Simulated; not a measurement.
# BaCa3F8: the cell at several levels of theory, part 3 of 3

The system is BaCa3F8 built on the fluorite host prototype, a generated structure that needn't be the ground state.

Plane waves. The steps go on from the part before.

### Step 4. PBEsol: cell and atoms

The cell of step 2 is the starting point.

Contents of input.yaml:

```yaml
crystal:
  lattice:
    - [4.0243139891, -5.7473322189, 0.0]
    - [4.0243139891, 5.7473322189, 0.0]
    - [0.0, 0.0, 4.0170854121]
  atoms:
    - { symbol: Ca, position: [0.0, 0.5, 0.0] }
    - { symbol: F, position: [0.3969929385, 0.1345981795, 0.5] }
    - { symbol: F, position: [0.1345981795, 0.3969929385, 0.5] }
    - { symbol: Ca, position: [0.5, 0.5, 0.5] }
    - { symbol: F, position: [0.8563449808, 0.1436550192, 0.0] }
    - { symbol: F, position: [0.6199680663, 0.3800319337, 0.0] }
    - { symbol: Ba, position: [0.0, 0.0, 0.5] }
    - { symbol: F, position: [0.3800319337, 0.6199680663, 0.0] }
    - { symbol: F, position: [0.1436550192, 0.8563449808, 0.0] }
    - { symbol: Ca, position: [0.5, 0.0, 0.0] }
    - { symbol: F, position: [0.8654018205, 0.6030070615, 0.5] }
    - { symbol: F, position: [0.6030070615, 0.8654018205, 0.5] }
kpoints:
  mp_grid: { grid: [4, 4, 6] }
hamiltonian:
  xc: pbesol
scf:
  occupations: { method: fermi_dirac, width: 0.02 }
relax:
  f_tol: 0.005
  cell: {}
```

What it wrote:

```text
Engine: dft, x86_64-unknown-linux-gnu
Pseudopotentials: kind: paw
Pseudopotential: Ca, paw, valence charge 10, recommended cutoff 420 eV (normal), Ca.paw
Pseudopotential: F, paw, valence charge 7, recommended cutoff 420 eV (normal), F.paw
Pseudopotential: Ba, paw, valence charge 10, recommended cutoff 420 eV (normal), Ba.paw
Functional definition: PBEsol
  exchange = pbesol_x
  correlation = pbesol_c
Crystal: 12 atoms, lattice volume = 185.823 Å³
Basis set: ecut = 420 eV, 3639 PW (Γ), exchange–correlation on 96×96×54 points (8 copies of the dense FFT grid, shifted against one another)
Bands: 60, of which v1, the nominal top of the filled ones, is band 48 counted from 1 (47 counted from 0)
Symmetry: 8 space group operations
Space group: Cmmm (ITA 65), of the structure as read, at distance tolerance 5.7e-5 Å
k-points: 28 of 96
Non-local potential: Ca, projectors of the file, l = 0: 3, l = 1: 2, l = 2: 2
Non-local potential: F, projectors of the file, l = 0: 2, l = 1: 2, l = 2: 1
Non-local potential: Ba, projectors of the file, l = 0: 3, l = 1: 2, l = 2: 2, l = 3: 2
PAW form: soft (Blöchl's): semilocal exchange-correlation on the pseudo side does not see the compensation charge
PAW frozen core: Ca, regenerated for the run's functional, and the local potential with it (the file was generated under x = pbe(κ = 0.804, μ = 0.2195149727645171), c = pbe(β = 0.06672455060314922))
PAW frozen core: F, regenerated for the run's functional, and the local potential with it (the file was generated under x = pbe(κ = 0.804, μ = 0.2195149727645171), c = pbe(β = 0.06672455060314922))
PAW frozen core: Ba, regenerated for the run's functional, and the local potential with it (the file was generated under x = pbe(κ = 0.804, μ = 0.2195149727645171), c = pbe(β = 0.06672455060314922))
PAW one-centre angular grid: Ca, 110 points (default); XC on 64 Gauss nodes
PAW one-centre angular grid: F, 110 points (default); XC on 64 Gauss nodes
PAW one-centre angular grid: Ba, 194 points (default); XC on 64 Gauss nodes
Initial density: superposition of atomic densities (neutral atoms: chi_scale 0, normalization atom), corrected by the library's trained network
Initial wavefunctions: pseudopotential atomic-orbital guess
Functional: x = pbesol(κ = 0.804, μ = 0.12345679012345678), c = pbesol(β = 0.046)
SCF iter   1: F=—  HF=-17671.710643 eV  |F-HF|=—  |Δ(HF+E_count)|=         —  Δρ=1.35e-2  dr2=2.17e-1  ethr=1.77e-3  ⟨swp⟩=10.8  Hψ=8801  notcnv=0  defer=1
preconditioner: auto → Resta (q_TF=auto, 2.444 Å⁻¹)  ε∞=3.2  [insulator: Δε(μ)=6.145 eV  Ē_g=17.231 eV  σ=0.020 eV  W_gap=1.00  n_scr=48 (ndim 8)  ℏωp=25.8 eV  f_vac=0.122  D(μ)=0.00/eV (n_scr^D=0)  ε∞_Penn≈3.2]
SCF iter   2: F=—  HF=-17671.650178 eV  |F-HF|=—  |Δ(HF+E_count)|=   6.05e-2  Δρ=2.88e-3  dr2=6.35e-3  ethr=2.26e-4  ⟨swp⟩=2.8  Hψ=3600  notcnv=0  defer=223
SCF iter   3: F=—  HF=-17671.649103 eV  |F-HF|=—  |Δ(HF+E_count)|=   1.07e-3  Δρ=8.67e-4  dr2=1.12e-3  ethr=6.61e-6  ⟨swp⟩=2.1  Hψ=2668  notcnv=0  defer=224
SCF iter   4: F=—  HF=-17671.649386 eV  |F-HF|=—  |Δ(HF+E_count)|=   2.83e-4  Δρ=2.69e-4  dr2=9.69e-5  ethr=1.17e-6  ⟨swp⟩=2.0  Hψ=2912  notcnv=0  defer=224
SCF iter   5: F=—  HF=-17671.649576 eV  |F-HF|=—  |Δ(HF+E_count)|=   1.90e-4  Δρ=1.11e-4  dr2=1.93e-5  ethr=1.01e-7  ⟨swp⟩=2.0  Hψ=2912  notcnv=0  defer=224
SCF iter   6: F=—  HF=-17671.649582 eV  |F-HF|=—  |Δ(HF+E_count)|=   6.46e-6  Δρ=2.51e-5  dr2=1.51e-6  ethr=2.01e-8  ⟨swp⟩=2.0  Hψ=2655  notcnv=0  defer=224
SCF iter   7: F=—  HF=-17671.649585 eV  |F-HF|=—  |Δ(HF+E_count)|=   3.15e-6  Δρ=8.58e-6  dr2=1.21e-7  ethr=1.57e-9  ⟨swp⟩=2.0  Hψ=2653  notcnv=0  defer=224
SCF iter   8: F=-17671.649586 eV  HF=-17671.649586 eV  |F-HF|=1.85e-8  |Δ(HF+E_count)|=   2.67e-7  Δρ=6.97e-6  dr2=5.38e-8  ethr=1.04e-10  ⟨swp⟩=4.0  Hψ=5229  notcnv=0
SCF 1 converged in 8 iterations: F = -17671.649586 eV  dr2 = 5.38e-8
relax step   1: F+E_penalty+E_count = -17671.64958553 eV  Δ(F+E_penalty+E_count) = +0.000e0 eV  max|allowed force component| = 2.211e-2 eV/Å  Δτ_max = 0.0000 Å  P = -3.476 GPa  Ω = 185.823 Å³  (8 SCF iters, dr2 threshold 1.00e-7 eV, accepted)
Crystal: 12 atoms, lattice volume = 174.375 Å³
Basis set: ecut = 420 eV, 3419 PW (Γ), exchange–correlation on 96×96×54 points (8 copies of the dense FFT grid, shifted against one another)
Initial density: handed on by an earlier stage of this run
Initial wavefunctions: those handed on with the density
iter 1 solved again at ethr=8.17e-5 eV; its pass at ethr=3.10e-3 eV (dr2=7.84e-2 eV) is discarded
SCF iter   1: F=—  HF=-17671.754539 eV  |F-HF|=—  |Δ(HF+E_count)|=         —  Δρ=6.28e-3  dr2=8.04e-2  ethr=8.17e-5  ⟨swp⟩=3.4  Hψ=7766  notcnv=0
preconditioner: auto → Resta (q_TF=auto, 2.470 Å⁻¹)  ε∞=3.3  [insulator: Δε(μ)=6.613 eV  Ē_g=17.510 eV  σ=0.020 eV  W_gap=1.00  n_scr=48 (ndim 8)  ℏωp=26.7 eV  f_vac=0.099  D(μ)=0.00/eV (n_scr^D=0)  ε∞_Penn≈3.3]
SCF iter   2: F=—  HF=-17671.732483 eV  |F-HF|=—  |Δ(HF+E_count)|=   2.21e-2  Δρ=3.48e-3  dr2=1.78e-2  ethr=8.17e-5  ⟨swp⟩=3.1  Hψ=2983  notcnv=0
SCF iter   3: F=—  HF=-17671.728511 eV  |F-HF|=—  |Δ(HF+E_count)|=   3.97e-3  Δρ=1.32e-3  dr2=4.72e-3  ethr=1.85e-5  ⟨swp⟩=2.1  Hψ=2786  notcnv=0  defer=224
SCF iter   4: F=—  HF=-17671.728719 eV  |F-HF|=—  |Δ(HF+E_count)|=   2.08e-4  Δρ=4.16e-4  dr2=3.69e-4  ethr=4.91e-6  ⟨swp⟩=2.1  Hψ=2334  notcnv=0  defer=224
SCF iter   5: F=—  HF=-17671.729302 eV  |F-HF|=—  |Δ(HF+E_count)|=   5.83e-4  Δρ=1.29e-4  dr2=2.83e-5  ethr=3.84e-7  ⟨swp⟩=2.0  Hψ=2553  notcnv=0  defer=224
SCF iter   6: F=—  HF=-17671.729359 eV  |F-HF|=—  |Δ(HF+E_count)|=   5.67e-5  Δρ=1.42e-4  dr2=2.06e-5  ethr=2.95e-8  ⟨swp⟩=2.0  Hψ=2688  notcnv=0  defer=224
SCF iter   7: F=-17671.729362 eV  HF=-17671.729361 eV  |F-HF|=1.41e-6  |Δ(HF+E_count)|=   2.22e-6  Δρ=1.76e-5  dr2=3.97e-7  ethr=1.25e-9  ⟨swp⟩=3.0  Hψ=6469  notcnv=0
SCF 2 converged in 7 iterations: F = -17671.729362 eV  dr2 = 3.97e-7
relax step   2: F+E_penalty+E_count = -17671.72936220 eV  Δ(F+E_penalty+E_count) = -7.978e-2 eV  max|allowed force component| = 3.821e-1 eV/Å  Δτ_max = 0.0397 Å  P = +1.794 GPa  Ω = 174.375 Å³  energy of the carried Pulay correction = +4.078e-2 eV  (7 SCF iters, dr2 threshold 1.20e-6 eV, accepted)
Crystal: 12 atoms, lattice volume = 177.486 Å³
Basis set: ecut = 420 eV, 3475 PW (Γ), exchange–correlation on 96×96×54 points (8 copies of the dense FFT grid, shifted against one another)
iter 1 solved again at ethr=2.10e-5 eV; its pass at ethr=3.10e-3 eV (dr2=2.01e-2 eV) is discarded
SCF iter   1: F=—  HF=-17671.779288 eV  |F-HF|=—  |Δ(HF+E_count)|=         —  Δρ=4.57e-3  dr2=2.03e-2  ethr=2.10e-5  ⟨swp⟩=4.1  Hψ=7764  notcnv=0
preconditioner: auto → Resta (q_TF=auto, 2.463 Å⁻¹)  ε∞=3.3  [insulator: Δε(μ)=6.653 eV  Ē_g=17.574 eV  σ=0.020 eV  W_gap=1.00  n_scr=48 (ndim 8)  ℏωp=26.4 eV  f_vac=0.115  D(μ)=0.00/eV (n_scr^D=0)  ε∞_Penn≈3.3]
SCF iter   2: F=—  HF=-17671.773300 eV  |F-HF|=—  |Δ(HF+E_count)|=   5.99e-3  Δρ=2.25e-3  dr2=4.82e-3  ethr=2.10e-5  ⟨swp⟩=3.6  Hψ=3224  notcnv=0
SCF iter   3: F=—  HF=-17671.772159 eV  |F-HF|=—  |Δ(HF+E_count)|=   1.14e-3  Δρ=7.67e-4  dr2=8.32e-4  ethr=5.02e-6  ⟨swp⟩=3.2  Hψ=3224  notcnv=0
SCF iter   4: F=—  HF=-17671.772307 eV  |F-HF|=—  |Δ(HF+E_count)|=   1.49e-4  Δρ=2.55e-4  dr2=1.20e-4  ethr=8.67e-7  ⟨swp⟩=2.0  Hψ=2782  notcnv=0
SCF iter   5: F=—  HF=-17671.772333 eV  |F-HF|=—  |Δ(HF+E_count)|=   2.63e-5  Δρ=4.69e-5  dr2=6.61e-6  ethr=1.25e-7  ⟨swp⟩=2.0  Hψ=2451  notcnv=0
SCF iter   6: F=—  HF=-17671.772342 eV  |F-HF|=—  |Δ(HF+E_count)|=   8.96e-6  Δρ=5.77e-5  dr2=3.35e-6  ethr=1.25e-9  ⟨swp⟩=5.0  Hψ=5811  notcnv=0
SCF iter   7: F=-17671.772342 eV  HF=-17671.772342 eV  |F-HF|=2.26e-7  |Δ(HF+E_count)|=   1.38e-7  Δρ=7.37e-6  dr2=9.36e-8  ethr=1.25e-9  ⟨swp⟩=2.0  Hψ=6047  notcnv=0
SCF 3 converged in 7 iterations: F = -17671.772342 eV  dr2 = 9.36e-8
relax step   3: F+E_penalty+E_count = -17671.77234247 eV  Δ(F+E_penalty+E_count) = -4.298e-2 eV  max|allowed force component| = 4.921e-2 eV/Å  Δτ_max = 0.0460 Å  P = -0.050 GPa  Ω = 177.486 Å³  energy of the carried Pulay correction = +2.944e-2 eV  (7 SCF iters, dr2 threshold 1.20e-6 eV, accepted)
[... 9 lines left out ...]
relax step   4: F+E_penalty+E_count = -17671.77299399 eV  Δ(F+E_penalty+E_count) = -6.515e-4 eV  max|allowed force component| = 7.024e-3 eV/Å  Δτ_max = 0.0072 Å  P = -0.031 GPa  Ω = 177.500 Å³  energy of the carried Pulay correction = +2.939e-2 eV  (5 SCF iters, dr2 threshold 1.51e-7 eV, accepted)
[... 10 lines left out ...]
relax step   5: F+E_penalty+E_count = -17671.77329145 eV  Δ(F+E_penalty+E_count) = -2.975e-4 eV  max|allowed force component| = 1.434e-3 eV/Å  Δτ_max = 0.0016 Å  P = +0.001 GPa  Ω = 177.429 Å³  energy of the carried Pulay correction = +2.965e-2 eV  (6 SCF iters, dr2 threshold 3.08e-9 eV, accepted)
[... 11 lines left out ...]
relax step   6: F+E_penalty+E_count = -17671.75128577 eV  Δ(F+E_penalty+E_count) = +2.201e-2 eV  max|allowed force component| = 1.554e-3 eV/Å  Δτ_max = 0.0000 Å  P = -0.278 GPa  Ω = 177.429 Å³  stress off target by 2.81e-1 GPa  SCF on the basis re-selected at this cell (its energy is not comparable with the rows above)  (7 SCF iters)
[... 11 lines left out ...]
relax step   7: F+E_penalty+E_count = -17671.75396112 eV  Δ(F+E_penalty+E_count) = -2.675e-3 eV  max|allowed force component| = 2.183e-4 eV/Å  Δτ_max = 0.0009 Å  P = -0.002 GPa  Ω = 176.829 Å³  energy of the carried Pulay correction = +2.148e-3 eV  (5 SCF iters, dr2 threshold 1.97e-7 eV, accepted)
iter 1 solved again at ethr=3.38e-7 eV; its pass at ethr=3.10e-3 eV (dr2=3.24e-4 eV) is discarded
SCF iter   1: F=—  HF=-17671.751913 eV  |F-HF|=—  |Δ(HF+E_count)|=         —  Δρ=3.65e-5  dr2=3.82e-7  ethr=3.38e-7  ⟨swp⟩=4.0  Hψ=14978  notcnv=0
eigensolver tolerance schedule: the retry pair's looser diagonalisation over-reported the residual by 849.16 of it (diagonalisation noise at 0.10 of the residual, at the tolerance the schedule requests for it); recorded, not acted on — ethr = c·dr2/N_el stays at c = 1.0e-1
preconditioner: auto → Resta (q_TF=auto, 2.464 Å⁻¹)  ε∞=3.3  [insulator: Δε(μ)=6.585 eV  Ē_g=17.565 eV  σ=0.020 eV  W_gap=1.00  n_scr=48 (ndim 8)  ℏωp=26.5 eV  f_vac=0.112  D(μ)=0.00/eV (n_scr^D=0)  ε∞_Penn≈3.3]
SCF iter   2: F=—  HF=-17671.751865 eV  |F-HF|=—  |Δ(HF+E_count)|=   4.79e-5  Δρ=1.64e-5  dr2=1.02e-7  ethr=3.97e-10  ⟨swp⟩=2.8  Hψ=3450  notcnv=0
SCF iter   3: F=—  HF=-17671.751865 eV  |F-HF|=—  |Δ(HF+E_count)|=   1.55e-7  Δρ=4.58e-6  dr2=1.63e-8  ethr=1.07e-10  ⟨swp⟩=2.0  Hψ=2303  notcnv=0
SCF iter   4: F=—  HF=-17671.751865 eV  |F-HF|=—  |Δ(HF+E_count)|=   3.17e-8  Δρ=1.78e-6  dr2=4.39e-9  ethr=1.70e-11  ⟨swp⟩=2.0  Hψ=2912  notcnv=0
SCF iter   5: F=—  HF=-17671.751865 eV  |F-HF|=—  |Δ(HF+E_count)|=   4.59e-9  Δρ=6.91e-7  dr2=9.85e-10  ethr=4.57e-12  ⟨swp⟩=2.0  Hψ=2352  notcnv=0
SCF iter   6: F=-17671.751865 eV  HF=-17671.751865 eV  |F-HF|=1.35e-10  |Δ(HF+E_count)|=   3.77e-9  Δρ=1.78e-7  dr2=5.01e-11  ethr=1.00e-12  ⟨swp⟩=5.5  Hψ=7684  notcnv=0
SCF 8 converged in 6 iterations: F = -17671.751865 eV  dr2 = 5.01e-11
relax step   8: F+E_penalty+E_count = -17671.75186513 eV  Δ(F+E_penalty+E_count) = +2.096e-3 eV  max|allowed force component| = 2.158e-4 eV/Å  Δτ_max = 0.0000 Å  P = -0.017 GPa  Ω = 176.829 Å³  stress off target by 1.92e-2 GPa  SCF on the basis re-selected at this cell (its energy is not comparable with the rows above)  (6 SCF iters)
basis re-selected at this cell: Δ(F+E_penalty+E_count) = +2.096e-3 eV, ΔP = -0.015 GPa vs the last step (what re-selecting the basis moved, of the pressure what is left beyond the Pulay correction that the steps carried, after the strain that the cell walked since its last selection, with what the two solves' SCF thresholds leave and, on support functions, any second-order correction that the steps lacked; it is no measure of the basis error at this ecutwfc). This SCF's stress stands 1.92e-2 GPa from its target on what of the cell is left free (relax.cell.stress_tol is 5.00e-2 GPa) and its largest allowed force component is 2.16e-4 eV/Å (relax.f_tol is 5.00e-3 eV/Å): within both
SCF converged after 6 iterations
Free energy (F): -17671.751865 eV
Harris-Foulkes:  -17671.751865 eV  (|F-HF|=1.35e-10)
Internal energy: -17671.751865 eV  (E = F + TS)
E sigma→0 (E₀):  -17671.751865 eV
Fermi energy:    6.994211 eV
--- Per-component energies (eV) ---
  E_band       = -641.135591
  E_kinetic    = 2660.057550
  E_local      = -6961.586856  (includes V_loc(G=0)·N_el)
  E_nonlocal   = 841.489430
  E_hartree    = 2521.940238
  E_xc         = -1210.365632
  E_vxc        = -1466.978301  (∫ρ·V_xc dr)
  E_paw        = -9200.138037  (= ΣΔE_a)
  E_vpaw       = -758.014088  (= ΣTr[D̂ρ^β])
  E_aug_tail   = 0.016219  (compensation charges beyond the density's cutoff)
  E_ewald      = -6324.012135
  E_core_change = 0.847357  (= ΣΔE_core)
  E_smearing   = -0.000000  (= −TS)
  E_closure    = -0.000000  (closes the sum)
  Σ components = -17671.751865   (vs F -17671.751865, Δ=0.00e0)
--- Forces (eV/Å), atoms counted from 1 ---
  atom   1  Ca     0.00000000    -0.00000000     0.00000000
  atom   2  F     -0.00019677     0.00013313     0.00000000
  atom   3  F     -0.00019677    -0.00013313    -0.00000000
  atom   4  Ca    -0.00000000     0.00000000     0.00000000
  atom   5  F      0.00000000     0.00021575     0.00000000
  atom   6  F     -0.00000000     0.00005765    -0.00000000
  atom   7  Ba     0.00000000     0.00000000     0.00000000
  atom   8  F      0.00000000    -0.00005765     0.00000000
  atom   9  F     -0.00000000    -0.00021575    -0.00000000
  atom  10  Ca    -0.00000000     0.00000000     0.00000000
  atom  11  F      0.00019677     0.00013313     0.00000000
  atom  12  F      0.00019677    -0.00013313    -0.00000000
  max |Σ_I F_I| component: 8.67e-19 eV/Å
--- Stress (GPa, compression-positive) ---
       -0.019165       0.000000      -0.000000
        0.000000      -0.014910       0.000000
       -0.000000       0.000000      -0.016606
  P = ⅓ Tr σ = -0.0169 GPa (-0.169 kbar)
--- Band table (eV; the first three rows and the last of 28) ---
  k-point 0: bands = ["-32.4849", "-32.4752", "-32.1936", "-19.3730", "-16.8322", "-16.2792", "-16.2441", "-16.2148", "-15.9983", "-15.9806", "-15.3749", "-15.3111", "-13.6207", "-13.5746", "-13.5630", "-13.4743", "-13.4186", "-13.2681", "-13.1809", "-13.0783", "-12.7945", "-4.5364", "-4.4472", "-4.2548", "0.9736", "1.1741", "1.3164", "1.3186", "1.7921", "1.9236", "1.9582", "1.9818", "1.9991", "2.1043", "2.1594", "2.1964", "2.3618", "2.5676", "2.5795", "2.7107", "2.8367", "3.0859", "3.2252", "3.2463", "3.2801", "3.4107", "3.4733", "3.6880", "10.2736", "11.2723", "12.3824", "12.4929", "12.5512", "12.5573", "12.7526", "12.8513", "12.9196", "13.1076", "13.3135", "13.3302"]
  k-point 1: bands = ["-32.4826", "-32.4730", "-32.1916", "-19.3192", "-16.8096", "-16.2917", "-16.2210", "-16.2099", "-16.0683", "-16.0667", "-15.4918", "-15.3373", "-13.6254", "-13.4949", "-13.4703", "-13.4616", "-13.4298", "-13.1853", "-13.1616", "-13.1033", "-12.8630", "-4.5485", "-4.5080", "-4.3778", "1.1319", "1.2110", "1.3760", "1.4589", "1.7431", "1.8184", "1.8652", "1.9680", "1.9720", "2.0303", "2.1769", "2.2610", "2.4370", "2.6216", "2.6322", "2.7203", "2.7921", "3.0614", "3.2245", "3.2800", "3.3740", "3.3882", "3.4151", "3.6646", "10.7141", "11.5064", "11.9367", "12.3804", "12.5726", "12.5733", "12.5804", "12.6931", "12.9582", "13.1896", "13.3934", "13.4170"]
  k-point 2: bands = ["-32.4780", "-32.4687", "-32.1876", "-19.2030", "-16.7656", "-16.4520", "-16.2261", "-16.1926", "-16.1377", "-16.0702", "-15.6941", "-15.4270", "-13.6512", "-13.5333", "-13.4269", "-13.2854", "-13.2760", "-13.1878", "-13.1434", "-13.0264", "-12.9686", "-4.7294", "-4.6081", "-4.4496", "1.1801", "1.3230", "1.4992", "1.5781", "1.6845", "1.7844", "1.8370", "2.0166", "2.0253", "2.0819", "2.1355", "2.3493", "2.3583", "2.4784", "2.6802", "2.7077", "2.8129", "3.0723", "3.2201", "3.3531", "3.4126", "3.4270", "3.5259", "3.6115", "11.2265", "11.4795", "11.9957", "12.1399", "12.5793", "12.6901", "12.7229", "12.9891", "13.0808", "13.3793", "13.4084", "13.4220"]
  k-point 27: bands = ["-32.4756", "-32.4665", "-32.1856", "-19.1327", "-16.8321", "-16.4943", "-16.4347", "-16.3925", "-15.9201", "-15.8392", "-15.8001", "-15.3097", "-13.6759", "-13.5458", "-13.5104", "-13.4758", "-13.3969", "-13.2578", "-12.9953", "-12.9387", "-12.7504", "-4.7865", "-4.6915", "-4.4279", "0.7998", "1.0355", "1.5203", "1.7435", "1.8195", "1.9827", "2.0486", "2.0512", "2.0855", "2.1287", "2.2056", "2.3216", "2.3613", "2.4418", "2.4591", "2.9162", "2.9818", "3.0766", "3.1229", "3.2621", "3.2950", "3.4189", "3.6395", "3.6651", "10.6496", "11.7034", "12.4498", "12.4950", "12.7510", "12.8742", "12.8800", "13.0029", "13.1282", "13.2632", "13.3787", "13.4594"]
--- Relaxed structure (6 steps of the walk, 6 accepted, 2 SCFs on fresh bases) ---
  F+E_penalty+E_count = -17671.75186513 eV   max|allowed force component| = 2.158e-4 eV/Å   (the final SCF, on the basis selected at the relaxed cell)
  cell:  # Å, volume = 176.8286 Å³
    - [3.95920236107779, -5.6568686965913875, -1.0755125228270203e-33]
    - [3.95920236107779, 5.6568686965913875, -1.298961128001831e-34]
    - [-6.016217247104421e-34, 3.3046827131982034e-34, 3.9476507858126193]
  atoms:
    - { symbol: Ca, position: [-1.7305731659613119e-69, 0.5, -8.018294130276587e-51] }
    - { symbol: F, position: [0.39748280340043496, 0.13468578039495385, 0.5] }
    - { symbol: F, position: [0.13468578039495385, 0.39748280340043496, 0.5] }
    - { symbol: Ca, position: [0.5, 0.5, 0.5] }
    - { symbol: F, position: [0.8559082421372038, 0.14409175786279615, 4.276423536147513e-50] }
    - { symbol: F, position: [0.6200486302247984, 0.3799513697752016, 0.0] }
    - { symbol: Ba, position: [-7.821572594424905e-20, -6.603244026675114e-20, 0.5] }
    - { symbol: F, position: [0.3799513697752016, 0.6200486302247984, -2.1382117680737565e-50] }
    - { symbol: F, position: [0.14409175786279615, 0.8559082421372038, -1.0691058840368783e-50] }
    - { symbol: Ca, position: [0.5, -6.370846649281034e-69, 0.0] }
    - { symbol: F, position: [0.865314219605046, 0.6025171965995649, 0.5] }
    - { symbol: F, position: [0.6025171965995649, 0.865314219605046, 0.5] }
```

Wall time 44 s (1 × NVIDIA H100 80GB HBM3 with 2 threads of AMD EPYC 7R13 (Zen 3), shared host); peak host memory 1.2 GiB.

Step by step:

| step | energy change (meV/atom) | largest force (eV/Å) | pressure (GPa) | volume (Å³/atom) |
| --- | --- | --- | --- | --- |
| 1 | 0.0 | 0.0221 | -3.48 | 15.485 |
| 2 | -6.6 | 0.3821 | 1.79 | 14.531 |
| 3 | -10.2 | 0.0492 | -0.05 | 14.791 |
| 4 | -10.3 | 0.0070 | -0.03 | 14.792 |
| 5 | -10.3 | 0.0014 | 0.00 | 14.786 |
| 6 | -8.5 | 0.0016 | -0.28 | 14.786 |
| 7 | -8.7 | 0.0002 | 0.00 | 14.736 |
| 8 | -8.5 | 0.0002 | -0.02 | 14.736 |

Steps 6, 8 solve the same cell on a plane-wave basis chosen anew, so the energy can jump there without a move.

The table lists every geometry solved, with passes on a fresh basis, whose energies don't compare exactly with the rows above.

|  | before | after | change |
| --- | --- | --- | --- |
| a (Å) | 8.049 | 7.918 | -1.62 % |
| b (Å) | 11.495 | 11.314 | -1.57 % |
| c (Å) | 4.017 | 3.948 | -1.73 % |
| volume (Å³/atom) | 15.485 | 14.736 | -4.84 % |
| shortest distance (Å) | 2.354 | 2.314 | -1.71 % |
| space group | Cmmm | Cmmm | same |

### Step 5. The cells side by side

The summary covers parts 1 to 3.

| level | a (Å) | b (Å) | c (Å) | volume (Å³/atom) | space group | SCF geometries |
| --- | --- | --- | --- | --- | --- | --- |
| PBE | 8.049 | 11.495 | 4.017 | 15.485 | Cmmm | 8 |
| r2SCAN | 7.956 | 11.379 | 3.961 | 14.942 | Cmmm | 7 |
| PBEsol | 7.918 | 11.314 | 3.948 | 14.736 | Cmmm | 8 |

**Reading.** The first relaxation changed the volume by +2.3 % from the start. The volume runs from PBEsol (least) to PBE (most), a spread of 5.1 %, or 1.7 % in length if all axes shared it alike.
